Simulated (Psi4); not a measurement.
**InSiH4F (SMILES [F][InH][SiH3]) at PBE/def2-SVP (core potential)**

Aim: the vertical singlet–triplet gap of InSiH4F at PBE/def2-SVP (core potential), from 2 runs. 

The calculation is run with Psi4 1.11.

1 further run of the same task is left out (set aside as unsound or not needed). Runs told in other sessions of the task aren't counted.

## Step 1: The system as given

The species is InSiH4F (7 atoms), meant as a singlet with charge 0. As SMILES, `[F][InH][SiH3]`. The coordinates come from a PBE0-D4/def2-TZVP relaxation.

Bond lengths: F1–In2 1.968 Å, In2–Si3 2.558 Å, In2–H4 1.714 Å, Si3–H5 1.486 Å, Si3–H6 1.486 Å, Si3–H7 1.487 Å. Angles: F1–In2–Si3 109.2°, F1–In2–H4 109.4°, Si3–In2–H4 141.4°, In2–Si3–H5 109.2°, In2–Si3–H6 109.1°, In2–Si3–H7 111.4°, H5–Si3–H6 109.2°, H5–Si3–H7 109.0°, H6–Si3–H7 109.0°.

## Step 2: Energy and gradient at PBE/def2-SVP (core potential)

Contents of fh4insi.xyz:

```xyz
7
FH4InSi
F     -0.196000    -2.340000     1.298800
In    -0.756000    -1.164900    -0.176800
Si     0.528000     1.043100    -0.028600
H     -1.937800    -1.965900    -1.125300
H      1.986000     0.765900    -0.108800
H      0.226000     1.696000     1.272200
H      0.149800     1.965800    -1.131400
```

Contents of fh4insi.py:

```python
import psi4

psi4.set_memory(2200000000)
psi4.set_num_threads(1)
psi4.set_output_file('run.log', False)

with open('fh4insi.xyz') as f:
    atoms = ''.join(f.readlines()[2:])
molecule = psi4.geometry('0 1\n' + atoms + 'symmetry c1\nno_reorient\nno_com')

psi4.set_options({
    'basis': 'def2-SVP',
    'puream': True,
    'e_convergence': 1e-09,
    'd_convergence': 1e-08,
    'scf_type': 'pk',
    'dft_radial_points': 99,
    'dft_spherical_points': 590,
})

e_tot = psi4.gradient("pbe", molecule=molecule)
print('gradient / Eh bohr^-1')
print(e_tot.np.round(6))
```

The run is started by

```console
python fh4insi.py
```

run.log (excerpt; [...] marks lines left out):

```text
[...]
    !!!  WARNING: ECP capability is in beta. Please check occupations closely.  !!!
[...]
  Running in c1 symmetry.
[...]
  Nuclear repulsion =  168.681564706163954
[...]
  Multiplicity = 1
[...]
  Nalpha       = 24
  Nbeta        = 24
[...]
    Number of basis functions: 78
[...]
   @RKS iter   1:  -581.29395097816655   -1.03602e+00   7.46682e-03 ADIIS/DIIS
[...]
   @RKS iter  12:  -581.45249825829512   -6.48015e-12   5.97597e-09 DIIS
[...]
    Orbital Energies [Eh]
    ---------------------
    Doubly Occupied:
       1A    -65.411290     2A    -24.178361     3A     -5.068630
       4A     -4.494642     5A     -3.483241     6A     -3.482281
       7A     -3.482276     8A     -2.942637     9A     -2.932058
      10A     -2.931456    11A     -0.956027    12A     -0.708088
      13A     -0.702425    14A     -0.701634    15A     -0.697523
      16A     -0.693202    17A     -0.496900    18A     -0.382426
      19A     -0.324846    20A     -0.324543    21A     -0.291819
      22A     -0.280759    23A     -0.278663    24A     -0.241469
[...]
  @RKS Final Energy:  -581.45249825829512
   => Energetics <=
    Nuclear Repulsion Energy =            168.6815647061639538
    One-Electron Energy =               -1214.4918631831233142
    Two-Electron Energy =                 513.6579826062024949
    DFT Exchange-Correlation Energy =     -49.3001823875382570
    Empirical Dispersion Energy =           0.0000000000000000
    VV10 Nonlocal Energy =                  0.0000000000000000
    Total Energy =                       -581.4524982582951225
[...]
 Multipole Moments:
 ------------------------------------------------------------------------------------
     Multipole            Electronic (a.u.)      Nuclear  (a.u.)        Total (a.u.)
 ------------------------------------------------------------------------------------
 L = 1.  Multiply by 2.5417464519 to convert [e a0] to [Debye]
 Dipole X            :         18.3849405          -18.5646695           -0.1797289
 Dipole Y            :         54.5369851          -53.7772592            0.7597260
 Dipole Z            :        -12.9767853           12.2505276           -0.7262577
 Magnitude           :                                                    1.0662721
[...]
  -Total Gradient:
     Atom            X                  Y                   Z
    ------   -----------------  -----------------  -----------------
       1       -0.003066365300     0.007740600825    -0.008946411198
       2        0.000949916001    -0.006227133291     0.005302841916
       3        0.001836604790     0.001870835268     0.001013694095
       4        0.004111788829     0.002788641271     0.003296335460
       5       -0.006303914327     0.001016212771     0.000196484076
       6        0.001070578803    -0.002861351557    -0.005564090368
       7        0.001375824386    -0.004211869924     0.004592292912
[...]
```

The script printed:

```text
gradient / Eh bohr^-1
[[-0.003066  0.007741 -0.008946]
 [ 0.00095  -0.006227  0.005303]
 [ 0.001837  0.001871  0.001014]
 [ 0.004112  0.002789  0.003296]
 [-0.006304  0.001016  0.000196]
 [ 0.001071 -0.002861 -0.005564]
 [ 0.001376 -0.004212  0.004592]]
```

Run time: 23 s. Hardware: 1 thread of Intel Xeon Platinum 8259CL at 2.50GHz (Skylake/Cascade Lake), shared host; peak memory 0.95 GiB.

## Step 3: The triplet: the energy at UPBE/def2-SVP (core potential)

Contents of fh4insi.dat:

```
memory 2.2 GB

molecule {
  0 3
  F     -0.37038632    -4.42195913     2.45437629
  In    -1.42863295    -2.20134196    -0.33410358
  Si     0.99777539     1.97117332    -0.05404617
  H     -3.66191128    -3.71501259    -2.12650881
  H      3.75299608     1.44734124    -0.20560220
  H      0.42707810     3.20497551     2.40410958
  H      0.28308097     3.71482362    -2.13803614
  units au
  symmetry c1
}

set {
  reference uks
  puream true
  e_convergence 1e-09
  d_convergence 1e-08
  scf_type pk
  dft_radial_points 99
  dft_spherical_points 590
  maxiter 100
}

result, w = energy("pbe/def2-SVP", return_wfn=True)
```

The run is started by

```console
psi4 -i fh4insi.dat -o fh4insi.out -n 1
```

fh4insi.out (excerpt; [...] marks lines left out):

```text
[...]
    !!!  WARNING: ECP capability is in beta. Please check occupations closely.  !!!
[...]
  Running in c1 symmetry.
[...]
  Nuclear repulsion =  168.681564817999458
[...]
  Multiplicity = 3
[...]
  Nalpha       = 25
  Nbeta        = 23
[...]
    Number of basis functions: 78
[...]
   @UKS iter   1:  -581.16112656723158   -8.81430e-01   7.32561e-03 DIIS/ADIIS
[...]
   @UKS iter  16:  -581.31055179299597   -7.95808e-13   1.48464e-09 DIIS
[...]
   @S^2 Observed:                2.002683602E+00
[...]
    Orbital Energies [Eh]
    ---------------------
    Alpha Occupied:
       1A    -65.458464     2A    -24.217299     3A     -5.112661
       4A     -4.496365     5A     -3.531256     6A     -3.525140
       7A     -3.524587     8A     -2.940703     9A     -2.935732
      10A     -2.934365    11A     -0.992067    12A     -0.714189
      13A     -0.708583    14A     -0.702461    15A     -0.697557
      16A     -0.695169    17A     -0.529378    18A     -0.406882
      19A     -0.351629    20A     -0.348367    21A     -0.333702
      22A     -0.313512    23A     -0.305786    24A     -0.288629
      25A     -0.113087
    Alpha Virtual:
[...]
  @UKS Final Energy:  -581.31055179299597
   => Energetics <=
    Nuclear Repulsion Energy =            168.6815648179994582
    One-Electron Energy =               -1213.4398710090590612
    Two-Electron Energy =                 512.6716366234013549
    DFT Exchange-Correlation Energy =     -49.2238822253377180
    Empirical Dispersion Energy =           0.0000000000000000
    VV10 Nonlocal Energy =                  0.0000000000000000
    Total Energy =                       -581.3105517929959660
  UHF NO Occupations:
  HONO-2 :   23  A 1.9993764
  HONO-1 :   24  A 1.0000000
[...]
 Multipole Moments:
 ------------------------------------------------------------------------------------
     Multipole            Electronic (a.u.)      Nuclear  (a.u.)        Total (a.u.)
 ------------------------------------------------------------------------------------
 L = 1.  Multiply by 2.5417464519 to convert [e a0] to [Debye]
 Dipole X            :        -22.5566832           22.6537000            0.0970168
 Dipole Y            :        -25.3221430           26.3961768            1.0740338
 Dipole Z            :        -11.4931948           10.9066176           -0.5865772
 Magnitude           :                                                    1.2276131
[...]
```

Wall time 29 s (1 thread of Intel Xeon Platinum 8259CL at 2.50GHz (Skylake/Cascade Lake), shared host); peak memory 0.96 GiB.

## Step 4: What came out

Level: PBE/def2-SVP (core potential).

| quantity | value |
| --- | --- |
| singlet: total energy | -581.45250 Eh |
| singlet: dipole moment | 2.71 D |
| singlet: HOMO energy | -6.57 eV |
| singlet: LUMO energy | -2.62 eV |
| singlet: HOMO–LUMO gap | 3.95 eV |
| singlet: largest force on an atom | 0.628 eV/Å |
| triplet: total energy | -581.31055 Eh |
| triplet: dipole moment | 3.12 D |
| triplet: HOMO energy (highest over α and β) | -3.08 eV |
| triplet: ⟨S²⟩ | 2.003 |
| vertical energy of the triplet above the singlet | 3.863 eV |

What this shows: At this shape the triplet lies 3.86 eV (373 kJ/mol) above the singlet. The largest force (singlet) is 0.63 eV/Å: the shape isn't a stationary point for this species at this level.
